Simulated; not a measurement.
# IO: one candidate of a structure search, part 2 of 2

The task: take a trial cell of IO to zero force and stress.

DFT PBE+D3(BJ), scalar-relativistic, plane waves, PAW. The steps go on from the part before.

## Step 5: Spin check on a coarse mesh

input.yaml reads:

```yaml
crystal:
  lattice:
    - [3.3150759473, 0.0, 0.0]
    - [-1.6575379736, 2.8709399858, 0.0]
    - [0.0, 0.0, 7.0943633238]
  atoms:
    - { symbol: I, position: [0.3333333333, 0.6666666667, 0.25] }
    - { symbol: I, position: [0.6666666667, 0.3333333333, 0.75] }
    - { symbol: O, position: [0.0, 0.0, 0.0], spin: 1.0 }
    - { symbol: O, position: [0.0, 0.0, 0.5], spin: 1.0 }
basis:
  ecutwfc: 420
kpoints:
  mp_grid: { grid: [6, 6, 4] }
hamiltonian:
  xc: pbe
  dispersion: d3bj
scf:
  occupations: { method: gaussian, width: 0.1 }
  lower_state_search: "off"
output:
  forces: true
  stress: true
  eigenvalues: true
  populations: true
magnetization:
  spin_polarized: true
```

Command:

```
$ dft run input.yaml --threads 1 --pin off --max-ram 2560MiB --backend cpu --events-out ev --progress --plain --runs-dir out
```

Output, cut to the lines that bear on the results:

```text
[...]
SCF converged after 16 iterations
Magnetization: -0.0000 μB (23.0000 up, 23.0000 down)
Absolute magnetization: 0.0000 μB (∫|ρ↑−ρ↓|, with the PAW one-centre terms)
Spin contamination: 0.0000 ħ² per cell (⟨S²⟩ above its minimum at these occupations)
Per-site moments (μB) at R_I (Å): [(-5.885966697518066e-8, 1.0763695105721265), (-5.8859666847174413e-8, 1.0763695105721265), (-7.229332829131032e-7, 1.0763695105721265), (-7.229332829862767e-7, 1.0763695105721265)]
Free energy (F): -16153.683746 eV
[...]
E sigma→0 (E₀):  -16153.679541 eV
Entropy (-TS):   -0.008411 eV (-2.103 meV/atom)
Fermi energy:    11.283535 eV
[...]
--- Forces (eV/Å), atoms counted from 1 ---
  atom   1  I     -0.00000000     0.00000000     0.00000000
  atom   2  I      0.00000000     0.00000000     0.00000000
  atom   3  O      0.00000000     0.00000000     0.00000000
  atom   4  O      0.00000000     0.00000000    -0.00000000
[...]
--- Stress (GPa, compression-positive) ---
        0.158612      -0.000000       0.000000
       -0.000000       0.158612       0.000000
        0.000000       0.000000      -0.144261
  P = ⅓ Tr σ = 0.0577 GPa (0.577 kbar)
--- Band table (eV; the first three rows and the last of 42) ---
[...]
--- Löwdin populations: 4 sites ---
  site symbol       q [e]    m [muB]
     0      I     16.1669    -0.0000
     1      I     16.1669    -0.0000
     2      O      6.7091    -0.0000
     3      O      6.7091    -0.0000
  spilling = 0.005392 (of n_electrons = 46.000000)
```

Run time: 16 s. Hardware: 1 thread of Arm Neoverse N1, shared host; peak memory 0.35 GiB.

Site by site:

```
atom  Löwdin electrons
  I1             16.17
  I2             16.17
  O3              6.71
  O4              6.71
```

The Löwdin counts miss 0.25 of the 46 electrons, which the atomic orbitals do not span, so they are no charges.

The same cell is solved with trial moments on O. The largest site moment that stays is 0.00 μB and the cell's total 0.00 μB. The workflow keeps spin only above 0.25 μB on a site, so the next run goes without spin.

## Step 6: Relaxation on the finer mesh

The end of the coarse run is made exact in the group found at a tolerance of 0.06 Å and reduced to its primitive cell.

input.yaml reads:

```yaml
crystal:
  lattice:
    - [3.3150759473, 0.0, 0.0]
    - [-1.6575379736, 2.8709399858, 0.0]
    - [0.0, 0.0, 7.0943633238]
  atoms:
    - { symbol: I, position: [0.3333333333, 0.6666666667, 0.25] }
    - { symbol: I, position: [0.6666666667, 0.3333333333, 0.75] }
    - { symbol: O, position: [0.0, 0.0, 0.0] }
    - { symbol: O, position: [0.0, 0.0, 0.5] }
basis:
  ecutwfc: 420
kpoints:
  mp_grid: { grid: [18, 18, 8] }
hamiltonian:
  xc: pbe
  dispersion: d3bj
scf:
  occupations: { method: gaussian, width: 0.1 }
output:
  forces: true
  stress: true
  eigenvalues: true
  write_density: true
  write_potential: true
  elf: true
  volumetric_format: npy
relax:
  adjacent_minimum: "off"
  f_tol: 0.01
  max_steps: 80
  cell: { stress_tol: 0.05 }
```

Command:

```
$ dft run input.yaml --threads 1 --pin off --max-ram 2560MiB --backend cpu --events-out ev --progress --plain --runs-dir out
```

Output, cut to the lines that bear on the results:

```text
Warning: RAYON_NUM_THREADS=1 ignored (pool sized by the plan → 1); use --threads N
[...]
[... 4 set-up lines as earlier in the session ...]
[...]
Crystal: 4 atoms, lattice volume = 67.520 Å³
Basis set: ecut = 420 eV, 1319 PW (Γ), exchange–correlation on 48×48×96 points (8 copies of the dense FFT grid, shifted against one another)
Bands: 28, of which v1, the nominal top of the filled ones, is band 23 counted from 1 (22 counted from 0)
[... 1 set-up line as earlier in the session ...]
Space group: P63/mmc (ITA 194), of the structure as read, at distance tolerance 4.1e-5 Å
k-points: 185 of 2592
[...]
SCF iter   1: F=—  HF=-16153.685403 eV  |F-HF|=—  |Δ(HF+E_count)|=         —  Δρ=5.34e-3  dr2=2.76e-2  ethr=1.77e-3  ⟨swp⟩=7.5  Hψ=25034  notcnv=0
[...]
  atom   4  O      0.00000000    -0.00000000     0.00000000
[...]
--- Stress (GPa, compression-positive) ---
        0.029614      -0.000000       0.000000
        0.000000       0.029614       0.000000
        0.000000       0.000000      -0.029649
  P = ⅓ Tr σ = 0.0099 GPa (0.099 kbar)
--- Band table (eV; the first three rows and the last of 185) ---
[...]
--- Relaxed structure (4 steps of the walk, 4 accepted, 1 SCFs on fresh bases) ---
  F+E_penalty+E_count = -16153.68275547 eV   max|allowed force component| = 2.718e-17 eV/Å   (the final SCF, on the basis selected at the relaxed cell)
  cell:  # Å, volume = 67.8189 Å³
    - [3.3318634675629157, -2.9013826683615246e-11, 0.0]
    - [-1.6659317337563315, 2.8854784048653013, 0.0]
    - [0.0, 0.0, 7.054171024403001]
  atoms:
    - { symbol: I, position: [0.33333333333333337, 0.6666666666666667, 0.25] }
    - { symbol: I, position: [0.6666666666666667, 0.33333333333333326, 0.7500000000000001] }
    - { symbol: O, position: [4.334261891831701e-35, -6.813178294550181e-36, 5.019427477226527e-36] }
    - { symbol: O, position: [4.7416638904217123e-35, -4.716815742205833e-36, 0.5] }
```

It took 2.9 min on 1 thread of Arm Neoverse N1, shared host; peak memory 0.53 GiB.

Relaxation path:

| step | E - E(step 1) (eV/cell) | largest force component (eV/Å) | pressure (GPa) | volume (Å³) |
| --- | --- | --- | --- | --- |
| 1 | 0.0000 | 0.0000 | 0.17 | 67.52 |
| 2 | 0.0007 | 0.0000 | -0.24 | 68.10 |
| 3 | -0.0008 | 0.0000 | 0.05 | 67.78 |
| 4 | -0.0007 | 0.0000 | -0.01 | 67.82 |
| 5 | -0.0016 | 0.0000 | 0.01 | 67.82 |

Step 1 is the start. Step 5 repeats the geometry before it on a plane-wave basis chosen anew for that cell, so its energy need not be comparable with the rows above.

|  | before | after | change |
| --- | --- | --- | --- |
| a (Å) | 3.315 | 3.332 | +0.5 % |
| b (Å) | 3.315 | 3.332 | +0.5 % |
| c (Å) | 7.094 | 7.054 | -0.6 % |
| volume (Å³/atom) | 16.88 | 16.95 | +0.4 % |
| shortest distance (Å) | 2.609 | 2.610 | 0.0 % |
| space group (0.01 Å) | P6_3/mmc | P6_3/mmc | same |

The run keeps the 24 symmetry operations of the start, so it could not have lowered the symmetry.

Density in a lattice plane of the grid's cell (edges 3.33 and 7.05 Å, at 1.000 of the third edge), which holds O.

Values in e/Å³, 12 rows by 6 columns:
```
1.91 0.69 0.18 0.13 0.18 0.69
0.17 0.18 0.31 0.43 0.31 0.18
0.10 0.18 0.48 0.75 0.48 0.18
0.17 0.18 0.31 0.43 0.31 0.18
1.91 0.69 0.18 0.13 0.18 0.69
7.65 2.37 0.20 0.07 0.20 2.37
1.91 0.69 0.18 0.13 0.18 0.69
0.17 0.18 0.31 0.43 0.31 0.18
0.10 0.18 0.48 0.75 0.48 0.18
0.17 0.18 0.31 0.43 0.31 0.18
1.91 0.69 0.18 0.13 0.18 0.69
7.65 2.37 0.20 0.07 0.20 2.37
```
Columns run along the first of these edges and rows up along the second, over one cell in 6 and 12 even steps from the bottom left corner. Atoms in the plane (fractional): O at (0.00, 0.00), O at (0.00, 0.50).

ELF in the same plane.

Ten even steps from '0' (0.04) to '9' (0.82):
```
899620002699
886213331268
321246764212
001477777410
002577777520
001477777410
321246764212
886213331268
899620002699
379830003897
899620002699
886213331268
321246764212
001477777410
002577777520
001477777410
321246764212
886213331268
899620002699
379830003897
```
Columns run along the first of these edges and rows up along the second, over one cell in 12 and 20 even steps from the bottom left corner. Atoms in the plane (fractional): O at (0.00, 0.00), O at (0.00, 0.50).

Both are smooth fields of the valence electrons: close to the nuclei they are not physical.

Maxima of ELF outside the ion cores: 0.83 in the shell around O, 0.6 Å from O; 0.67 beside I, off the lines to its neighbours, 1.1 Å from I; 0.65 in the shell around I, 0.9 Å from I.

## Step 7: Changing settings: occupations.width 0.05, accuracy medium, ecutwfc left out

input.yaml reads:

```yaml
crystal:
  lattice:
    - [3.3318634676, 0.0, 0.0]
    - [-1.6659317338, 2.8854784049, 0.0]
    - [0.0, 0.0, 7.0541710244]
  atoms:
    - { symbol: I, position: [0.3333333333, 0.6666666667, 0.25] }
    - { symbol: I, position: [0.6666666667, 0.3333333333, 0.75] }
    - { symbol: O, position: [0.0, 0.0, 0.0] }
    - { symbol: O, position: [0.0, 0.0, 0.5] }
kpoints:
  mp_grid: { grid: [18, 18, 8] }
hamiltonian:
  xc: pbe
  dispersion: d3bj
scf:
  occupations: { method: gaussian, width: 0.05 }
output:
  forces: true
  eigenvalues: true
  stress: true
accuracy: medium
```

Command:

```
$ dft run input.yaml --threads 1 --pin off --max-ram 2560MiB --backend cpu --events-out ev --progress --plain --runs-dir out
```

Output, cut to the lines that bear on the results:

```text
Warning: RAYON_NUM_THREADS=1 ignored (pool sized by the plan → 1); use --threads N
[...]
[... 4 set-up lines as earlier in the session ...]
[...]
Crystal: 4 atoms, lattice volume = 67.819 Å³
Basis set: ecut = 420 eV, 1343 PW (Γ), exchange–correlation on 48×48×96 points (8 copies of the dense FFT grid, shifted against one another)
Bands: 28, of which v1, the nominal top of the filled ones, is band 23 counted from 1 (22 counted from 0)
[... 2 set-up lines as earlier in the session ...]
k-points: 185 of 2592
[...]
SCF iter   1: F=—  HF=-16153.681705 eV  |F-HF|=—  |Δ(HF+E_count)|=         —  Δρ=5.45e-3  dr2=2.79e-2  ethr=1.77e-3  ⟨swp⟩=7.9  Hψ=25577  notcnv=0
[...]
SCF iter   7: F=-16153.677327 eV  HF=-16153.677327 eV  |F-HF|=2.56e-9  |Δ(HF+E_count)|=   2.13e-7  Δρ=2.59e-6  dr2=4.58e-9  ethr=2.17e-10  ⟨swp⟩=8.2  Hψ=21530  notcnv=0
[...]
SCF converged after 7 iterations
Free energy (F): -16153.677327 eV
[...]
E sigma→0 (E₀):  -16153.675380 eV
Entropy (-TS):   -0.003893 eV (-0.973 meV/atom)
Fermi energy:    11.280655 eV
[...]
--- Forces (eV/Å), atoms counted from 1 ---
  atom   1  I      0.00000000     0.00000000     0.00000000
  atom   2  I      0.00000000     0.00000000     0.00000000
  atom   3  O      0.00000000     0.00000000     0.00000000
  atom   4  O     -0.00000000     0.00000000     0.00000000
[...]
--- Stress (GPa, compression-positive) ---
        0.050216       0.000000       0.000000
        0.000000       0.050216       0.000000
        0.000000       0.000000      -0.092930
  P = ⅓ Tr σ = 0.0025 GPa (0.025 kbar)
--- Band table (eV; the first three rows and the last of 185) ---
[...]
```

Run time: 28 s. Hardware: 1 thread of Arm Neoverse N1, shared host; peak memory 0.5 GiB.

```
    run     ending        energy change  pressure (GPa)  gap (eV)  force (eV/Å)  cycles     time
 step 6  converged                    0             0.0      0.00          0.00       -  2.9 min
variant  converged  +0.1 meV/atom (σ→0)             0.0      0.00          0.00       7     28 s
```

Changing the smearing and accuracy level leaves the energy as it was (+0.1 meV/atom).

## Step 8: Outcome

What follows sums up all 2 parts. Changes of volume or cell count from the first structure of part 1.

```
                                                              quantity                                                                       value
                                symmetry at the end (tolerance 0.05 Å)                                              space group P6_3/mmc (No. 194)
                                                     conventional cell  a = 3.332 Å, b = 3.332 Å, c = 7.054 Å, α = 90.00°, β = 90.00°, γ = 120.00°
                                                                volume                                                               16.95 Å³/atom
energy over the elements (uncorrected; H, N, O, F and Cl as molecules)                                                               +0.67 eV/atom
                                                       gap on the mesh                                                                none (metal)
```

What this shows: The space group P6_3/mmc (No. 194) is kept, and the volume per atom shrinks by 28.8 % from the first guess. The formation energy is positive, so the separate elements lie lower. No finished test with a distortion of lower symmetry is shown, so the end may be a saddle point. Spin-orbit coupling is left out for I. A spin-polarised run here lost its starting moments, which speaks against magnetism, though one start doesn't rule it out. Other magnetic orders were not searched.
